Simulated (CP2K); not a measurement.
# InSiNH6 (SMILES N[SiH2][InH2]) at PBE/DZVP-MOLOPT-SR-GTH (core potential)

What is the vertical singlet–triplet gap of InSiNH6 at PBE/DZVP-MOLOPT-SR-GTH (core potential)? 

Program for the calculation: CP2K 2026.2.

1 further run of the same task is left out (set aside as unsound or not needed).

**1. The system as given**

InSiNH6: 9 atoms, total charge 0, spin state singlet. As SMILES, `N[SiH2][InH2]`. The coordinates come from a PBE0-D4/def2-TZVP relaxation. This is one conformer, not always the lowest.

Bond lengths: N1–Si2 1.729 Å, Si2–In3 2.572 Å, N1–H4 1.007 Å, N1–H5 1.008 Å, Si2–H6 1.491 Å, Si2–H7 1.501 Å, In3–H8 1.735 Å, In3–H9 1.730 Å. Some angles: N1–Si2–In3 109.0°, N1–Si2–H6 107.5°, N1–Si2–H7 115.0°, In3–Si2–H6 111.6°, In3–Si2–H7 108.8°, Si2–N1–H4 119.3°, Si2–N1–H5 120.1°, Si2–In3–H8 120.6°, Si2–In3–H9 122.7°, H6–Si2–H7 104.9°.

**2. A single-point energy at PBE/DZVP-MOLOPT-SR-GTH (core potential)**

qs.inp

```
&global
  project_name qs
  run_type ENERGY
  print_level MEDIUM
&end global
&force_eval
  method Quickstep
  &dft
    basis_set_file_name BASIS_MOLOPT
    potential_file_name GTH_POTENTIALS
    &qs
      method GPW
      eps_default 1.0E-10
    &end qs
    &mgrid
      cutoff 400
      rel_cutoff 50
      ngrids 4
    &end mgrid
    &poisson
      periodic NONE
      poisson_solver MULTIPOLE
    &end poisson
    # self-consistent field
    &scf
      scf_guess ATOMIC
      eps_scf 1.0E-06
      max_scf 100
      added_mos 10
      &diagonalization
        algorithm STANDARD
      &end diagonalization
      &mixing
        method PULAY_MIXING
        alpha 0.2
        nbuffer 4
      &end mixing
    &end scf
    # functional
    &xc
      &xc_functional PBE
      &end xc_functional
    &end xc
    &print
      &moments
        periodic F
        reference COM
        max_moment 1
      &end moments
      &mo ON
        energies T
        occupation_numbers T
        ndigits 6
        &each
          qs_scf 0
        &end each
        add_last NUMERIC
      &end mo
      &hirshfeld OFF
      &end hirshfeld
    &end print
  &end dft
  &subsys
    # box in angstrom
    &cell
      abc 9.9 11.8 12
      periodic NONE
    &end cell
    &coord
      SCALED T
      N    0.37644949   0.57894492   0.34742083
      Si   0.50425758   0.59187712   0.44472917
      In   0.49348990   0.42243644   0.57929583
      H    0.35583333   0.50219915   0.31490417
      H    0.36188384   0.64035169   0.29024583
      H    0.48367172   0.70141102   0.50422083
      H    0.64416667   0.59934322   0.39706250
      H    0.41082323   0.29858898   0.54144583
      H    0.56792424   0.42427542   0.70975417
    &end coord
    &kind N
      basis_set DZVP-MOLOPT-SR-GTH-q5
      potential GTH-PBE-q5
    &end kind
    &kind Si
      basis_set DZVP-MOLOPT-SR-GTH-q4
      potential GTH-PBE-q4
    &end kind
    &kind In
      basis_set DZVP-MOLOPT-SR-GTH-q13
      potential GTH-PBE-q13
    &end kind
    &kind H
      basis_set DZVP-MOLOPT-SR-GTH-q1
      potential GTH-PBE-q1
    &end kind
  &end subsys
&end force_eval
```

The run is started by

```sh
$ OMP_NUM_THREADS=1 cp2k.psmp qs.inp > qs.out
```

The log of the run:

```text
CP2K| version string:                                       CP2K version 2026.2
[...]
 GLOBAL| Method name                                                        CP2K
[...]
 GLOBAL| Run type                                                         ENERGY
[...]
 DFT| Spin restricted Kohn-Sham (RKS) calculation                            RKS
 DFT| Multiplicity                                                             1
[...]
 DFT| Charge                                                                   0
[...]
 FUNCTIONAL| PBE:
 QS| Method:                                                                 GPW
[...]
 QS| Density cutoff [a.u.]:                                                200.0
[...]
 QS| Relative density cutoff [a.u.]:                                        25.0
[...]
                             - Atoms:                                          9
[...]
                             - Spherical basis functions:                     81
[...]
 Number of electrons:                                                         28
[...]
     1 NoMix/Diag. 0.20E+00    1.8     1.08195825       -72.8907219567 -7.29E+01
[...]
    18 Pulay/Diag. 0.20E+00    2.1     0.00000044       -73.6679702268 -3.32E-07
  *** SCF run converged in    18 steps ***
[...]
  Overlap energy of the core charge distribution:               0.00000029377359
  Self energy of the core charge distribution:               -133.52243579428279
  Core Hamiltonian energy:                                     40.64759346544101
  Hartree energy:                                              32.47384878919252
  Exchange-correlation energy:                                -13.26697698088709
  Total energy:                                               -73.66797022676276
[...]
                     Mulliken Population Analysis
 #  Atom  Element  Kind  Atomic population                           Net charge
       1     N        1          5.288164                             -0.288164
       2     Si       2          4.090821                             -0.090821
       3     In       3         13.142679                             -0.142679
       4     H        4          0.893755                              0.106245
       5     H        4          0.890674                              0.109326
       6     H        4          0.943260                              0.056740
       7     H        4          0.947687                              0.052313
       8     H        4          0.901981                              0.098019
       9     H        4          0.900978                              0.099022
 # Total charge                             28.000000                 -0.000000
[...]
  Dipole moment [Debye]
    X= -0.1299261E+00 Y=  0.1171235E+00 Z= -0.1313228E+01  Total=      1.3248267
 ENERGY| Total FORCE_EVAL ( QS ) energy [hartree]            -73.667970226762762
[...]
```

It took 39 s on 1 thread of Arm Neoverse V1, shared host; peak memory 1.4 GiB.

**3. The triplet at the same level**

molecule.inp

```
&FORCE_EVAL
    METHOD QS
    &DFT
        BASIS_SET_FILE_NAME BASIS_MOLOPT
        POTENTIAL_FILE_NAME GTH_POTENTIALS
        MULTIPLICITY 3
        UNRESTRICTED_KOHN_SHAM T
        &QS
            METHOD GPW
            EPS_DEFAULT 1.0E-10
        &END
        ! plane-wave cutoff in Ry
        &MGRID
            CUTOFF 400
            REL_CUTOFF 50
            NGRIDS 4
        &END
        &POISSON
            PERIODIC NONE
            POISSON_SOLVER MULTIPOLE
        &END
        ! SCF settings
        &SCF
            SCF_GUESS ATOMIC
            EPS_SCF 1.0E-06
            MAX_SCF 30
            &OT
                MINIMIZER DIIS
                PRECONDITIONER FULL_ALL
            &END
            &OUTER_SCF
                EPS_SCF 1.0E-06
                MAX_SCF 10
            &END
        &END
        &XC
            &XC_FUNCTIONAL PBE
            &END
        &END
        ! extra output
        &PRINT
            &MOMENTS
                PERIODIC F
                REFERENCE COM
                MAX_MOMENT 1
            &END
            &MO_CUBES
                NLUMO 1
                NHOMO -1
                WRITE_CUBE F
            &END
            &HIRSHFELD OFF
            &END
        &END
    &END
    ! structure
    &SUBSYS
        ! vacuum box
        &CELL
            ABC 9.9 11.8 12
            PERIODIC NONE
        &END
        &COORD
            N      3.726850     6.831550     4.169050
            Si     4.992150     6.984150     5.336750
            In     4.885550     4.984750     6.951550
            H      3.522750     5.925950     3.778850
            H      3.582650     7.556150     3.482950
            H      4.788350     8.276650     6.050650
            H      6.377250     7.072250     4.764750
            H      4.067150     3.523350     6.497350
            H      5.622450     5.006450     8.517050
        &END
        &KIND N
            BASIS_SET DZVP-MOLOPT-SR-GTH-q5
            POTENTIAL GTH-PBE-q5
        &END
        &KIND Si
            BASIS_SET DZVP-MOLOPT-SR-GTH-q4
            POTENTIAL GTH-PBE-q4
        &END
        &KIND In
            BASIS_SET DZVP-MOLOPT-SR-GTH-q13
            POTENTIAL GTH-PBE-q13
        &END
        &KIND H
            BASIS_SET DZVP-MOLOPT-SR-GTH-q1
            POTENTIAL GTH-PBE-q1
        &END
    &END
&END
&GLOBAL
    PROJECT molecule
    RUN_TYPE ENERGY
    PRINT_LEVEL MEDIUM
&END
```

The run is started by

```sh
$ OMP_NUM_THREADS=1 cp2k.psmp -i molecule.inp > molecule.out 2>&1
```

The log of the run, cut to the lines that bear on the results:

```text
CP2K| version string:                                       CP2K version 2026.2
[...]
 GLOBAL| Method name                                                        CP2K
[...]
 GLOBAL| Run type                                                         ENERGY
[...]
 DFT| Spin unrestricted (spin-polarized) Kohn-Sham calculation               UKS
 DFT| Multiplicity                                                             3
[...]
 DFT| Charge                                                                   0
[...]
 FUNCTIONAL| PBE:
 QS| Method:                                                                 GPW
[...]
 QS| Density cutoff [a.u.]:                                                200.0
[...]
 QS| Relative density cutoff [a.u.]:                                        25.0
[...]
                             - Atoms:                                          9
[...]
                             - Spherical basis functions:                     81
[...]
 Number of electrons:                                                         15
[...]
     1 OT DIIS     0.15E+00    3.0     0.10378405       -70.8986083077 -7.09E+01
[...]
    17 OT DIIS     0.15E+00    3.4     0.00000082       -73.5507392539 -2.28E-09
  *** SCF run converged in    17 steps ***
[...]
  Overlap energy of the core charge distribution:               0.00000029377350
  Self energy of the core charge distribution:               -133.52243579428279
  Core Hamiltonian energy:                                     40.57283471424780
  Hartree energy:                                              32.59605021048559
  Exchange-correlation energy:                                -13.19718867814939
  Total energy:                                               -73.55073925392530
[...]
                     Mulliken Population Analysis
 #  Atom  Element  Kind  Atomic population (alpha,beta) Net charge  Spin moment
       1     N        1         2.653903     2.564191    -0.218094     0.089712
       2     Si       2         2.231882     1.700923     0.067195     0.530959
       3     In       3         7.290298     6.178285    -0.468583     1.112013
       4     H        4         0.439835     0.440956     0.119208    -0.001121
[...]
  Dipole moment [Debye]
    X= -0.2054770E+00 Y=  0.2210148E+01 Z= -0.3552038E+01  Total=      4.1885492
[...]
 HOMO - LUMO gap [eV] :    0.596735
 ENERGY| Total FORCE_EVAL ( QS ) energy [hartree]            -73.550739253925300
[...]
```

It took 2.7 min on 1 thread of Arm Neoverse V1, shared host; peak memory 1.3 GiB.

**4. Outcome**

At PBE/DZVP-MOLOPT-SR-GTH (core potential):

| quantity | value |
| --- | --- |
| singlet: total energy | -73.66797 Eh |
| singlet: dipole moment | 1.32 D |
| singlet: HOMO energy | -5.74 eV |
| singlet: LUMO energy | -2.62 eV |
| singlet: HOMO–LUMO gap | 3.12 eV |
| triplet: total energy | -73.55074 Eh |
| triplet: dipole moment | 4.19 D |
| triplet: HOMO energy (highest over α and β) | -2.90 eV |
| triplet: ⟨S²⟩ | 2.003 |
| vertical energy of the triplet above the singlet | 3.190 eV |

At this shape the triplet lies 3.19 eV (308 kJ/mol) above the singlet.
